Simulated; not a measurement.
# SnH4 (SMILES [SnH4]) at RPA@PBE/def2-SVPD (core potential)

What is the vertical singlet–triplet gap of SnH4 at RPA@PBE/def2-SVPD (core potential)? 

The results are computed with an electronic-structure code.

30 further runs of the same task are left out: 1 that didn't finish, 29 set aside as unsound or not needed.

**1. The molecule**

SnH4 has 5 atoms, charge 0, and is taken as a singlet. As SMILES, `[SnH4]`. Geometry: relaxed at PBE0-D4/def2-TZVP.

Bond lengths: Sn1–H2 1.704 Å, Sn1–H3 1.704 Å, Sn1–H4 1.704 Å, Sn1–H5 1.704 Å. Angles: H2–Sn1–H3 109.5°, H2–Sn1–H4 109.5°, H2–Sn1–H5 109.5°, H3–Sn1–H4 109.5°, H3–Sn1–H5 109.5°, H4–Sn1–H5 109.5°.

**2. The energy at RPA@PBE/def2-SVPD (core potential)**

input.yaml

```yaml
crystal:
  periodic: [false, false, false]
  atoms:
    - symbol: Sn
      position_ang: [0.000030, 0.000010, 0.000040]
    - symbol: H
      position_ang: [0.823920, -0.853480, 1.222940]
    - symbol: H
      position_ang: [-1.563610, 0.403420, 0.543140]
    - symbol: H
      position_ang: [-0.116810, -0.974610, -1.392490]
    - symbol: H
      position_ang: [0.856470, 1.424640, -0.373640]
basis:
  gaussian:
    orbitals: def2-SVPD
accuracy: high
hamiltonian:
  xc: pbe
correlation:
  method: rpa
  frozen_orbitals: {H: 0, Sn: 4}
```

Started as:

```console
$ dft run input.yaml --threads 1 --pin off --max-ram 3480MiB --events-out events.jsonl --progress --plain --runs-dir runs
```

Log:

```text
Warning: RAYON_NUM_THREADS=1 ignored (pool sized by the plan → 1); use --threads N
Functional definition: PBE
  name "PBE"
  parameter kappa = 0.804
  parameter beta = 0.06672455060314922
  exchange = pbe_x(kappa = kappa, mu = beta*pi^2/3)
  correlation = pbe_c(beta = beta)
1488 factors; integrals over basis functions are off by at most 2.8e-9 eV
mean field evaluation 1: about -5894.3399 eV, gradient 1.3e1 eV
mean field evaluation 2: about -5894.3356 eV, gradient 1.3e1 eV
mean field evaluation 4: about -5894.9690 eV, gradient 2.2e0 eV
mean field evaluation 8: about -5894.9820 eV, gradient 1.8e-2 eV
mean field evaluation 16: about -5894.9820 eV, gradient 4.1e-8 eV
mean field -5894.98203062 eV, -216.6365938628 hartree, gradient 4.1e-8 eV, S^2 0.000000; 0 other end points of the search recorded, 0 dependent functions left out
4 core orbitals not correlated: weight in the atoms' cores, before any rotation towards them, 1.000 or more for the frozen orbitals, at most 0.000 for the correlated occupied ones
reference -5867.10947317 eV, -215.6122962694 hartree; 9, 9 occupied and 51, 51 virtual orbitals, 1488 factors
Total energy: -5874.99921272 eV, -215.9022388500 hartree
```

It took 6.3 s on 1 thread of Intel Xeon Platinum 8259CL at 2.50GHz (Skylake/Cascade Lake), shared host; peak memory 0.26 GiB.

**3. The triplet**

run.yaml

```yaml
crystal:
  periodic: [false, false, false]
  atoms:
    - {symbol: Sn, position_ang: [0.000030, 0.000010, 0.000040]}
    - {symbol: H, position_ang: [0.823920, -0.853480, 1.222940]}
    - {symbol: H, position_ang: [-1.563610, 0.403420, 0.543140]}
    - {symbol: H, position_ang: [-0.116810, -0.974610, -1.392490]}
    - {symbol: H, position_ang: [0.856470, 1.424640, -0.373640]}
basis:
  gaussian:
    orbitals: def2-SVPD
magnetization:
  spin_polarized: true
  initial_magnetization: 2
hamiltonian:
  xc: {name: PBE}
correlation:
  method: rpa
  frozen_orbitals: {H: 0, Sn: 4}
accuracy: high
```

Started as:

```console
$ dft run run.yaml --threads 1 --pin off --max-ram 3480MiB --events-out events.jsonl --progress --plain --runs-dir runs
```

Log (excerpt; [...] marks lines left out):

```text
Warning: RAYON_NUM_THREADS=1 ignored (pool sized by the plan → 1); use --threads N
[... 2 set-up lines as earlier in the session ...]
[...]
1488 factors; integrals over basis functions are off by at most 2.8e-9 eV
[...]
mean field -5888.16267561 eV, -216.3859871885 hartree, gradient 1.5e-8 eV, S^2 2.001987; 16 other end points of the search recorded, 0 dependent functions left out
4 core orbitals not correlated: weight in the atoms' cores, before any rotation towards them, 1.000 or more for the frozen orbitals, at most 0.000 for the correlated occupied ones
reference -5859.65386356 eV, -215.3383076699 hartree; 10, 8 occupied and 50, 52 virtual orbitals, 1488 factors
Total energy: -5867.70550029 eV, -215.6341998621 hartree
```

Wall time 33 s (1 thread of Intel Xeon Platinum 8259CL at 2.50GHz (Skylake/Cascade Lake), shared host); peak memory 0.33 GiB.

**4. What came out**

Level: RPA@PBE/def2-SVPD (core potential), 4 core orbitals frozen.

```
                                        quantity          value
                           singlet: total energy  -215.90224 Eh
       singlet: RPA correlation energy (valence)     -289.9 mEh
                           triplet: total energy  -215.63420 Eh
       triplet: RPA correlation energy (valence)     -295.9 mEh
      triplet: ⟨S²⟩ of the reference determinant          2.002
vertical energy of the triplet above the singlet       7.294 eV
```

What this shows: At this shape the triplet lies 7.29 eV (704 kJ/mol) above the singlet.
